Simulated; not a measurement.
**Hg3Pd: one candidate structure**

Aim: relax Hg3Pd from this start, BiF3 (D0_3) type (Fm-3m, No. 225), and see where it ends.

Computed with an electronic-structure code (DFT PBE, scalar-relativistic, plane waves, PAW, unless a step's input says otherwise).

## 1. The structure to begin with

Symmetry: Fm-3m, No. 225, cubic system. Conventional cell: a = 7.107 Å, b = 7.107 Å, c = 7.107 Å, α = 90.00°, β = 90.00°, γ = 90.00°. Hg (site symmetry m-3m) has 8 Hg at 3.08 Å as nearest neighbours. Hg (site symmetry -43m) is surrounded by 4 Hg at 3.08 Å and 4 Pd at 3.08 Å. Around Pd (site symmetry m-3m) lie 8 Hg at 3.08 Å.

As a file:

```
CELL_PARAMETERS angstrom
0.00000 3.55331 3.55331
3.55331 0.00000 3.55331
3.55331 3.55331 0.00000
ATOMIC_POSITIONS crystal
Hg 0.50000 0.50000 0.50000
Hg 0.25000 0.25000 0.25000
Hg 0.75000 0.75000 0.75000
Pd 0.00000 0.00000 0.00000
```

## 2. Probe: one point at the start

Input file input.yaml:

```yaml
crystal:
  lattice:
    - [0.0, 3.5533107569, 3.5533107569]
    - [3.5533107569, 0.0, 3.5533107569]
    - [3.5533107569, 3.5533107569, 0.0]
  atoms:
    - { symbol: Hg, position: [0.5, 0.5, 0.5] }
    - { symbol: Hg, position: [0.25, 0.25, 0.25] }
    - { symbol: Hg, position: [0.75, 0.75, 0.75] }
    - { symbol: Pd, position: [0.0, 0.0, 0.0] }
basis:
  ecutwfc: 420
kpoints:
  mp_grid: { grid: [4, 4, 4] }
hamiltonian:
  xc: pbe
scf:
  occupations: { method: gaussian, width: 0.1 }
  lower_state_search: "off"
output:
  forces: true
  stress: true
  eigenvalues: true
```

Launch:

```bash
$ dft run input.yaml --threads 1 --pin off --max-ram 2560MiB --backend cpu --events-out ev --progress --plain --runs-dir out
```

The program printed (excerpt; [...] marks lines left out):

```text
Warning: RAYON_NUM_THREADS=1 ignored (pool sized by the plan → 1); use --threads N
[...]
Pseudopotentials: kind: paw
Pseudopotential: Hg, paw, valence charge 20, recommended cutoff 420 eV (normal), Hg.paw
Pseudopotential: Pd, paw, valence charge 18, recommended cutoff 420 eV (normal), Pd.paw
Functional definition: PBE
[...]
Crystal: 4 atoms, lattice volume = 89.728 Å³
Basis set: ecut = 420 eV, 1807 PW (Γ), exchange–correlation on 72×72×72 points (8 copies of the dense FFT grid, shifted against one another)
Bands: 47, of which v1, the nominal top of the filled ones, is band 39 counted from 1 (38 counted from 0)
Symmetry: 48 space group operations
Space group: Fm-3m (ITA 225), of the structure as read, at distance tolerance 4.5e-5 Å
k-points: 8 of 64
[...]
SCF iter   1: F=—  HF=-48412.753388 eV  |F-HF|=—  |Δ(HF+E_count)|=         —  Δρ=2.89e-3  dr2=1.27e-2  ethr=1.77e-3  ⟨swp⟩=6.2  Hψ=1279  notcnv=0  defer=3
[...]
SCF iter   6: F=-48412.753865 eV  HF=-48412.753865 eV  |F-HF|=3.39e-9  |Δ(HF+E_count)|=   2.58e-7  Δρ=9.93e-6  dr2=8.34e-8  ethr=1.28e-10  ⟨swp⟩=8.2  Hψ=1651  notcnv=0
[...]
SCF converged after 6 iterations
Free energy (F): -48412.753865 eV
[...]
E sigma→0 (E₀):  -48412.748103 eV
Entropy (-TS):   -0.011523 eV (-2.881 meV/atom)
Fermi energy:    14.990181 eV
[...]
--- Forces (eV/Å), atoms counted from 1 ---
  atom   1  Hg     0.00000000    -0.00000000    -0.00000000
  atom   2  Hg     0.00000000     0.00000000    -0.00000000
  atom   3  Hg     0.00000000    -0.00000000    -0.00000000
  atom   4  Pd    -0.00000000     0.00000000     0.00000000
[...]
--- Stress (GPa, compression-positive) ---
       -3.110094       0.000000       0.000000
       -0.000000      -3.110094       0.000000
        0.000000       0.000000      -3.110094
  P = ⅓ Tr σ = -3.1101 GPa (-31.101 kbar)
--- Band table (eV; the first three rows and the last of 8) ---
[...]
```

It took 2.9 s on 1 thread of Intel Xeon Platinum 8259CL at 2.50GHz (Skylake/Cascade Lake), shared host; peak memory 0.4 GiB.

From the probe: pressure -3.1 GPa, largest force 0.00 eV/Å, gap on this mesh none (metal). The gap decides the next run's mesh: 12×12×12 points.

## 3. Full relaxation

input.yaml, as its differences from that of step 2:

```diff
@@ -13,3 +13,3 @@
 kpoints:
-  mp_grid: { grid: [4, 4, 4] }
+  mp_grid: { grid: [12, 12, 12] }
 hamiltonian:
@@ -18,3 +18,2 @@
   occupations: { method: gaussian, width: 0.1 }
-  lower_state_search: "off"
 output:
@@ -23 +22,6 @@
   eigenvalues: true
+relax:
+  adjacent_minimum: "off"
+  f_tol: 0.01
+  max_steps: 80
+  cell: { stress_tol: 0.05 }
```

Launch:

```bash
$ dft run input.yaml --threads 1 --pin off --max-ram 2560MiB --backend cpu --events-out ev --progress --plain --runs-dir out
```

The program printed:

```text
Warning: RAYON_NUM_THREADS=1 ignored (pool sized by the plan → 1); use --threads N
Engine: dft, x86_64-unknown-linux-gnu
[... 4 set-up lines as earlier in the session ...]
  parameter kappa = 0.804
  parameter beta = 0.06672455060314922
  exchange = pbe_x(kappa = kappa, mu = beta*pi^2/3)
  correlation = pbe_c(beta = beta)
Crystal: 4 atoms, lattice volume = 89.728 Å³
Basis set: ecut = 420 eV, 1807 PW (Γ), exchange–correlation on 72×72×72 points (8 copies of the dense FFT grid, shifted against one another)
Bands: 47, of which v1, the nominal top of the filled ones, is band 39 counted from 1 (38 counted from 0)
[... 2 set-up lines as earlier in the session ...]
k-points: 72 of 1728
Non-local potential: Hg, projectors of the file, l = 0: 3, l = 1: 2, l = 2: 2, l = 3: 1
Non-local potential: Pd, projectors of the file, l = 0: 2, l = 1: 2, l = 2: 2, l = 3: 1
PAW form: soft (Blöchl's): semilocal exchange-correlation on the pseudo side does not see the compensation charge
PAW one-centre angular grid: Hg, 590 points (default); XC on 64 Gauss nodes
PAW one-centre angular grid: Pd, 590 points (default); XC on 64 Gauss nodes
Initial density: superposition of atomic densities (neutral atoms: chi_scale 0, normalization atom), corrected by the library's trained network
Initial wavefunctions: pseudopotential atomic-orbital guess
Functional: x = pbe(κ = 0.804, μ = 0.2195149727645171), c = pbe(β = 0.06672455060314922)
SCF iter   1: F=—  HF=-48412.715221 eV  |F-HF|=—  |Δ(HF+E_count)|=         —  Δρ=1.47e-3  dr2=2.16e-3  ethr=1.77e-3  ⟨swp⟩=5.9  Hψ=11620  notcnv=0  defer=38
preconditioner: auto → Kerker (q_TF=auto, 2.665 Å⁻¹)  [metal: Δε(μ)=0.009 eV  Ē_g=10.410 eV  σ=0.100 eV  W_gap=0.05  n_scr=26 (ndim 8)  ℏωp=26.6 eV  f_vac=0.000  D(μ)=2.80/eV (n_scr^D=14)]
SCF iter   2: F=—  HF=-48412.717543 eV  |F-HF|=—  |Δ(HF+E_count)|=   2.32e-3  Δρ=8.64e-4  dr2=8.59e-4  ethr=2.77e-6  ⟨swp⟩=2.1  Hψ=5445  notcnv=0  defer=49
SCF iter   3: F=—  HF=-48412.717506 eV  |F-HF|=—  |Δ(HF+E_count)|=   3.72e-5  Δρ=1.87e-4  dr2=5.72e-5  ethr=1.10e-6  ⟨swp⟩=2.2  Hψ=4680  notcnv=0  defer=49
SCF iter   4: F=—  HF=-48412.717493 eV  |F-HF|=—  |Δ(HF+E_count)|=   1.27e-5  Δρ=8.18e-5  dr2=1.14e-5  ethr=7.34e-8  ⟨swp⟩=2.5  Hψ=4737  notcnv=0  defer=49
SCF iter   5: F=—  HF=-48412.717491 eV  |F-HF|=—  |Δ(HF+E_count)|=   2.15e-6  Δρ=2.14e-5  dr2=4.69e-7  ethr=1.46e-8  ⟨swp⟩=2.4  Hψ=4429  notcnv=0  defer=49
SCF iter   6: F=-48412.717491 eV  HF=-48412.717491 eV  |F-HF|=2.23e-8  |Δ(HF+E_count)|=   5.93e-8  Δρ=7.65e-6  dr2=5.04e-8  ethr=1.28e-10  ⟨swp⟩=8.6  Hψ=14210  notcnv=0
SCF 1 converged in 6 iterations: F = -48412.717491 eV  dr2 = 5.04e-8
relax step   1: F+E_penalty+E_count = -48412.71749093 eV  Δ(F+E_penalty+E_count) = +0.000e0 eV  max|allowed force component| = 9.035e-18 eV/Å  Δτ_max = 0.0000 Å  P = -4.314 GPa  Ω = 89.728 Å³  (6 SCF iters, dr2 threshold 1.00e-7 eV, accepted)
Crystal: 4 atoms, lattice volume = 80.774 Å³
Basis set: ecut = 420 eV, 1591 PW (Γ), exchange–correlation on 72×72×72 points (8 copies of the dense FFT grid, shifted against one another)
Initial density: handed on by an earlier stage of this run
Initial wavefunctions: those handed on with the density
iter 1 solved again at ethr=1.30e-4 eV; its pass at ethr=3.10e-3 eV (dr2=1.02e-1 eV) is discarded
SCF iter   1: F=—  HF=-48412.849476 eV  |F-HF|=—  |Δ(HF+E_count)|=         —  Δρ=9.59e-3  dr2=1.05e-1  ethr=1.30e-4  ⟨swp⟩=1.6  Hψ=14460  notcnv=0
preconditioner: auto → Kerker (q_TF=auto, 2.712 Å⁻¹)  [metal: Δε(μ)=0.008 eV  Ē_g=11.059 eV  σ=0.100 eV  W_gap=0.05  n_scr=26 (ndim 8)  ℏωp=28.0 eV  f_vac=0.000  D(μ)=2.17/eV (n_scr^D=14)]
SCF iter   2: F=—  HF=-48412.835613 eV  |F-HF|=—  |Δ(HF+E_count)|=   1.39e-2  Δρ=4.88e-3  dr2=2.79e-2  ethr=1.30e-4  ⟨swp⟩=1.1  Hψ=3395  notcnv=0
SCF iter   3: F=—  HF=-48412.831096 eV  |F-HF|=—  |Δ(HF+E_count)|=   4.52e-3  Δρ=1.07e-3  dr2=1.17e-3  ethr=3.58e-5  ⟨swp⟩=2.2  Hψ=3881  notcnv=0
SCF iter   4: F=—  HF=-48412.831221 eV  |F-HF|=—  |Δ(HF+E_count)|=   1.25e-4  Δρ=2.42e-4  dr2=3.78e-5  ethr=1.50e-6  ⟨swp⟩=2.3  Hψ=4647  notcnv=0
SCF iter   5: F=—  HF=-48412.831229 eV  |F-HF|=—  |Δ(HF+E_count)|=   8.54e-6  Δρ=5.44e-5  dr2=2.83e-6  ethr=4.85e-8  ⟨swp⟩=2.0  Hψ=4983  notcnv=0
SCF iter   6: F=-48412.831230 eV  HF=-48412.831230 eV  |F-HF|=1.24e-8  |Δ(HF+E_count)|=   4.63e-7  Δρ=1.33e-5  dr2=1.44e-7  ethr=5.13e-10  ⟨swp⟩=5.7  Hψ=13470  notcnv=0
SCF 2 converged in 6 iterations: F = -48412.831230 eV  dr2 = 1.44e-7
relax step   2: F+E_penalty+E_count = -48412.83122986 eV  Δ(F+E_penalty+E_count) = -1.137e-1 eV  max|allowed force component| = 1.041e-17 eV/Å  Δτ_max = 0.0000 Å  P = +1.244 GPa  Ω = 80.774 Å³  energy of the carried Pulay correction = +2.974e-3 eV  (6 SCF iters, dr2 threshold 4.00e-7 eV, accepted)
Crystal: 4 atoms, lattice volume = 82.619 Å³
Basis set: ecut = 420 eV, 1639 PW (Γ), exchange–correlation on 72×72×72 points (8 copies of the dense FFT grid, shifted against one another)
iter 1 solved again at ethr=5.27e-6 eV; its pass at ethr=3.10e-3 eV (dr2=4.11e-3 eV) is discarded
SCF iter   1: F=—  HF=-48412.836342 eV  |F-HF|=—  |Δ(HF+E_count)|=         —  Δρ=2.02e-3  dr2=4.77e-3  ethr=5.27e-6  ⟨swp⟩=1.9  Hψ=15704  notcnv=0
preconditioner: auto → Kerker (q_TF=auto, 2.702 Å⁻¹)  [metal: Δε(μ)=0.018 eV  Ē_g=10.982 eV  σ=0.100 eV  W_gap=0.10  n_scr=26 (ndim 8)  ℏωp=27.7 eV  f_vac=0.000  D(μ)=2.10/eV (n_scr^D=14)]
SCF iter   2: F=—  HF=-48412.835701 eV  |F-HF|=—  |Δ(HF+E_count)|=   6.41e-4  Δρ=1.02e-3  dr2=1.23e-3  ethr=5.27e-6  ⟨swp⟩=1.7  Hψ=3445  notcnv=0
SCF iter   3: F=—  HF=-48412.835499 eV  |F-HF|=—  |Δ(HF+E_count)|=   2.01e-4  Δρ=2.38e-4  dr2=6.16e-5  ethr=1.58e-6  ⟨swp⟩=2.5  Hψ=4549  notcnv=0
SCF iter   4: F=—  HF=-48412.835498 eV  |F-HF|=—  |Δ(HF+E_count)|=   7.24e-7  Δρ=5.26e-5  dr2=1.54e-6  ethr=7.89e-8  ⟨swp⟩=2.0  Hψ=3792  notcnv=0
iter 5 did not close the SCF: its close was put off for the readings that it lacked (scf_convergence_deferred on its scf_iter line)
SCF iter   5: F=-48412.835499 eV  HF=-48412.835499 eV  |F-HF|=5.06e-9  |Δ(HF+E_count)|=   7.78e-7  Δρ=1.20e-5  dr2=1.19e-7  ethr=1.97e-9  ⟨swp⟩=2.0  Hψ=5372  notcnv=0
SCF iter   6: F=-48412.835499 eV  HF=-48412.835499 eV  |F-HF|=7.71e-10  |Δ(HF+E_count)|=   4.73e-8  Δρ=3.70e-6  dr2=8.35e-9  ethr=1.52e-10  ⟨swp⟩=2.0  Hψ=10394  notcnv=0
SCF 3 converged in 6 iterations: F = -48412.835499 eV  dr2 = 8.35e-9
relax step   3: F+E_penalty+E_count = -48412.83549923 eV  Δ(F+E_penalty+E_count) = -4.269e-3 eV  max|allowed force component| = 2.515e-17 eV/Å  Δτ_max = 0.0000 Å  P = -0.343 GPa  Ω = 82.619 Å³  energy of the carried Pulay correction = +2.336e-3 eV  (6 SCF iters, dr2 threshold 4.00e-7 eV, accepted)
Crystal: 4 atoms, lattice volume = 82.213 Å³
iter 1 solved again at ethr=2.19e-7 eV; its pass at ethr=3.10e-3 eV (dr2=1.70e-4 eV) is discarded
SCF iter   1: F=—  HF=-48412.836139 eV  |F-HF|=—  |Δ(HF+E_count)|=         —  Δρ=4.45e-4  dr2=2.30e-4  ethr=2.19e-7  ⟨swp⟩=2.0  Hψ=13850  notcnv=0
preconditioner: auto → Kerker (q_TF=auto, 2.704 Å⁻¹)  [metal: Δε(μ)=0.007 eV  Ē_g=10.991 eV  σ=0.100 eV  W_gap=0.04  n_scr=26 (ndim 8)  ℏωp=27.8 eV  f_vac=0.000  D(μ)=2.13/eV (n_scr^D=14)]
SCF iter   2: F=—  HF=-48412.836107 eV  |F-HF|=—  |Δ(HF+E_count)|=   3.19e-5  Δρ=2.21e-4  dr2=5.79e-5  ethr=2.19e-7  ⟨swp⟩=2.0  Hψ=3549  notcnv=0
SCF iter   3: F=—  HF=-48412.836098 eV  |F-HF|=—  |Δ(HF+E_count)|=   9.53e-6  Δρ=5.47e-5  dr2=3.54e-6  ethr=7.42e-8  ⟨swp⟩=2.0  Hψ=3508  notcnv=0
iter 4 did not close the SCF: its close was put off for the readings that it lacked (scf_convergence_deferred on its scf_iter line)
SCF iter   4: F=-48412.836098 eV  HF=-48412.836098 eV  |F-HF|=3.08e-8  |Δ(HF+E_count)|=   3.59e-8  Δρ=1.25e-5  dr2=8.03e-8  ethr=4.53e-9  ⟨swp⟩=2.0  Hψ=3731  notcnv=0
iter 5 did not close the SCF: its close was put off for the readings that it lacked (scf_convergence_deferred on its scf_iter line)
SCF iter   5: F=-48412.836098 eV  HF=-48412.836098 eV  |F-HF|=1.53e-10  |Δ(HF+E_count)|=   4.14e-8  Δρ=2.42e-6  dr2=4.64e-9  ethr=1.03e-10  ⟨swp⟩=2.0  Hψ=5870  notcnv=0
SCF iter   6: F=-48412.836098 eV  HF=-48412.836098 eV  |F-HF|=1.09e-10  |Δ(HF+E_count)|=   1.91e-9  Δρ=7.92e-7  dr2=3.75e-10  ethr=5.94e-12  ⟨swp⟩=1.0  Hψ=8678  notcnv=0
SCF 4 converged in 6 iterations: F = -48412.836098 eV  dr2 = 3.75e-10
relax step   4: F+E_penalty+E_count = -48412.83609767 eV  Δ(F+E_penalty+E_count) = -5.984e-4 eV  max|allowed force component| = 2.313e-17 eV/Å  Δτ_max = 0.0000 Å  P = -0.018 GPa  Ω = 82.213 Å³  energy of the carried Pulay correction = +2.475e-3 eV  (6 SCF iters, dr2 threshold 2.93e-7 eV, accepted)
Initial wavefunctions: pseudopotential atomic-orbital guess (no wavefunctions were taken with the density)
iter 1 solved again at ethr=1.53e-8 eV; its pass at ethr=3.10e-3 eV (dr2=1.20e-5 eV) is discarded
SCF iter   1: F=—  HF=-48412.833341 eV  |F-HF|=—  |Δ(HF+E_count)|=         —  Δρ=2.41e-4  dr2=8.02e-6  ethr=1.53e-8  ⟨swp⟩=3.7  Hψ=20118  notcnv=0
preconditioner: auto → Kerker (q_TF=auto, 2.704 Å⁻¹)  [metal: Δε(μ)=0.007 eV  Ē_g=10.993 eV  σ=0.100 eV  W_gap=0.04  n_scr=26 (ndim 8)  ℏωp=27.8 eV  f_vac=0.000  D(μ)=2.12/eV (n_scr^D=14)]
SCF iter   2: F=—  HF=-48412.833346 eV  |F-HF|=—  |Δ(HF+E_count)|=   5.56e-6  Δρ=1.25e-4  dr2=2.02e-6  ethr=1.03e-8  ⟨swp⟩=2.3  Hψ=5997  notcnv=0
SCF iter   3: F=—  HF=-48412.833344 eV  |F-HF|=—  |Δ(HF+E_count)|=   2.59e-6  Δρ=1.80e-5  dr2=6.37e-8  ethr=2.59e-9  ⟨swp⟩=2.6  Hψ=5910  notcnv=0
SCF iter   4: F=—  HF=-48412.833344 eV  |F-HF|=—  |Δ(HF+E_count)|=   4.37e-8  Δρ=1.23e-6  dr2=5.27e-10  ethr=8.16e-11  ⟨swp⟩=2.0  Hψ=4986  notcnv=0
SCF iter   5: F=—  HF=-48412.833344 eV  |F-HF|=—  |Δ(HF+E_count)|=  5.24e-10  Δρ=4.20e-7  dr2=8.91e-11  ethr=1.00e-12  ⟨swp⟩=2.8  Hψ=5954  notcnv=0
SCF iter   6: F=-48412.833344 eV  HF=-48412.833344 eV  |F-HF|=1.46e-11  |Δ(HF+E_count)|=  4.37e-11  Δρ=8.69e-8  dr2=5.80e-12  ethr=1.00e-12  ⟨swp⟩=4.1  Hψ=10283  notcnv=0
SCF 5 converged in 6 iterations: F = -48412.833344 eV  dr2 = 5.80e-12
relax step   5: F+E_penalty+E_count = -48412.83334381 eV  Δ(F+E_penalty+E_count) = +2.754e-3 eV  max|allowed force component| = 3.123e-17 eV/Å  Δτ_max = 0.0000 Å  P = -0.012 GPa  Ω = 82.213 Å³  stress off target by 1.20e-2 GPa  SCF on the basis re-selected at this cell (its energy is not comparable with the rows above)  (6 SCF iters)
basis re-selected at this cell: Δ(F+E_penalty+E_count) = +2.754e-3 eV, ΔP = +0.006 GPa vs the last step (what re-selecting the basis moved, of the pressure what is left beyond the Pulay correction that the steps carried, after the strain that the cell walked since its last selection, with what the two solves' SCF thresholds leave and, on support functions, any second-order correction that the steps lacked; it is no measure of the basis error at this ecutwfc). This SCF's stress stands 1.20e-2 GPa from its target on what of the cell is left free (relax.cell.stress_tol is 5.00e-2 GPa) and its largest allowed force component is 3.12e-17 eV/Å (relax.f_tol is 1.00e-2 eV/Å): within both
SCF converged after 6 iterations
Free energy (F): -48412.833344 eV
Harris-Foulkes:  -48412.833344 eV  (|F-HF|=1.46e-11)
Internal energy: -48412.822739 eV  (E = F + TS)
E sigma→0 (E₀):  -48412.828041 eV
Entropy (-TS):   -0.010605 eV (-2.651 meV/atom)
Fermi energy:    16.620917 eV
--- Per-component energies (eV) ---
  E_band       = -1258.707440
  E_kinetic    = 2325.037910
  E_local      = -9033.692366  (includes V_loc(G=0)·N_el)
  E_nonlocal   = 435.225362
  E_hartree    = 3833.153622
  E_xc         = -829.953472
  E_vxc        = -998.625347  (∫ρ·V_xc dr)
  E_paw        = -33583.491485  (= ΣΔE_a)
  E_vpaw       = -1652.963249  (= ΣTr[D̂ρ^β])
  E_aug_tail   = 0.002870  (compensation charges beyond the density's cutoff)
  E_ewald      = -11559.105180
  E_smearing   = -0.010605  (= −TS)
  E_closure    = -0.000000  (closes the sum)
  Σ components = -48412.833344   (vs F -48412.833344, Δ=0.00e0)
--- Forces (eV/Å), atoms counted from 1 ---
  atom   1  Hg     0.00000000    -0.00000000    -0.00000000
  atom   2  Hg    -0.00000000     0.00000000    -0.00000000
  atom   3  Hg     0.00000000    -0.00000000     0.00000000
  atom   4  Pd     0.00000000     0.00000000    -0.00000000
  max |Σ_I F_I| component: 2.31e-17 eV/Å
--- Stress (GPa, compression-positive) ---
       -0.012030       0.000000       0.000000
        0.000000      -0.012030       0.000000
        0.000000       0.000000      -0.012030
  P = ⅓ Tr σ = -0.0120 GPa (-0.120 kbar)
--- Band table (eV; the first three rows and the last of 72) ---
  k-point 0: bands = ["-98.5807", "-98.4230", "-98.4228", "-66.9872", "-47.0266", "-47.0266", "-47.0266", "-46.8702", "-46.8702", "-46.8702", "-46.8618", "-46.8618", "-46.8618", "-32.7587", "-32.7587", "-32.7587", "7.3075", "8.4663", "8.4663", "8.9673", "8.9673", "8.9673", "9.1168", "9.1168", "9.1168", "10.1965", "10.1965", "10.2306", "10.2306", "10.2306", "10.3521", "10.3521", "14.3714", "14.3714", "14.3714", "14.9540", "14.9540", "16.5014", "18.2236", "20.7155", "20.7155", "20.7155", "21.2215", "21.2215", "21.2215", "21.9705", "21.9705"]
  k-point 1: bands = ["-98.5807", "-98.4230", "-98.4228", "-66.9872", "-47.0267", "-47.0267", "-47.0266", "-46.8700", "-46.8700", "-46.8699", "-46.8621", "-46.8619", "-46.8619", "-32.7587", "-32.7587", "-32.7587", "7.3825", "8.4916", "8.4916", "8.8789", "8.9309", "8.9309", "9.1564", "9.1564", "9.2136", "10.1763", "10.1763", "10.1984", "10.2010", "10.2010", "10.3774", "10.3774", "14.2140", "14.3766", "14.3766", "14.9343", "14.9343", "16.5802", "17.9694", "20.1902", "20.4626", "20.4626", "21.1378", "21.2370", "21.2370", "22.2569", "22.2569"]
  k-point 2: bands = ["-98.5807", "-98.4230", "-98.4228", "-66.9872", "-47.0268", "-47.0268", "-47.0264", "-46.8696", "-46.8696", "-46.8691", "-46.8631", "-46.8622", "-46.8622", "-32.7587", "-32.7587", "-32.7587", "7.5991", "8.5647", "8.5647", "8.7617", "8.8684", "8.8684", "9.2294", "9.2294", "9.3737", "10.0771", "10.0771", "10.0971", "10.1910", "10.1910", "10.4142", "10.4142", "13.7938", "14.3859", "14.3859", "14.8856", "14.8856", "16.6418", "17.4079", "19.7394", "20.1034", "20.1034", "21.0006", "21.0808", "21.0808", "22.9380", "22.9380"]
  k-point 71: bands = ["-98.5807", "-98.4229", "-98.4229", "-66.9872", "-47.0283", "-47.0262", "-47.0262", "-46.8710", "-46.8668", "-46.8652", "-46.8652", "-46.8635", "-46.8635", "-32.7588", "-32.7588", "-32.7587", "8.5043", "8.5043", "8.6883", "8.7542", "8.7672", "9.3367", "9.3367", "9.5644", "9.7092", "9.7329", "9.7329", "9.9791", "10.2815", "10.2815", "10.6714", "12.1736", "12.4265", "12.4265", "13.6929", "14.8368", "14.9401", "14.9401", "15.2431", "15.2715", "20.8479", "20.8479", "21.0071", "22.3634", "26.8618", "27.0351", "27.2779"]
--- Relaxed structure (4 steps of the walk, 4 accepted, 1 SCFs on fresh bases) ---
  F+E_penalty+E_count = -48412.83334381 eV   max|allowed force component| = 3.123e-17 eV/Å   (the final SCF, on the basis selected at the relaxed cell)
  cell:  # Å, volume = 82.2131 Å³
    - [-1.146458707401508e-34, 3.4512023290104694, 3.4512023290104694]
    - [3.4512023290104694, -6.178138589885903e-34, 3.4512023290104694]
    - [3.4512023290104694, 3.4512023290104694, -1.1655663525248663e-33]
  atoms:
    - { symbol: Hg, position: [0.5, 0.5, 0.5] }
    - { symbol: Hg, position: [0.25, 0.25, 0.25] }
    - { symbol: Hg, position: [0.75, 0.75, 0.75] }
    - { symbol: Pd, position: [1.0480271381200249e-35, -3.528710902761018e-38, 6.810412042328782e-36] }
```

It took 82 s on 1 thread of Intel Xeon Platinum 8259CL at 2.50GHz (Skylake/Cascade Lake), shared host; peak memory 0.57 GiB.

The steps of the relaxation:

```
step  E - E(step 1) (eV/cell)  largest force component (eV/Å)  pressure (GPa)  volume (Å³)
   1                   0.0000                          0.0000           -4.31        89.73
   2                  -0.1137                          0.0000            1.24        80.77
   3                  -0.1180                          0.0000           -0.34        82.62
   4                  -0.1186                          0.0000           -0.02        82.21
   5                  -0.1159                          0.0000           -0.01        82.21
```

Step 1 is the start. Step 5 repeats the geometry before it on a plane-wave basis chosen anew for that cell, so its energy need not be comparable with the rows above.

Lengths and angles in the start's conventional setting:

|  | before | after | change |
| --- | --- | --- | --- |
| a (Å) | 7.107 | 6.902 | -2.9 % |
| b (Å) | 7.107 | 6.902 | -2.9 % |
| c (Å) | 7.107 | 6.902 | -2.9 % |
| volume (Å³/atom) | 22.43 | 20.55 | -8.4 % |
| shortest distance (Å) | 3.077 | 2.989 | -2.9 % |
| space group (0.01 Å) | Fm-3m | Fm-3m | same |

The run keeps the 48 symmetry operations of the start, so it could not have lowered the symmetry.

[end of part 1 of 2]
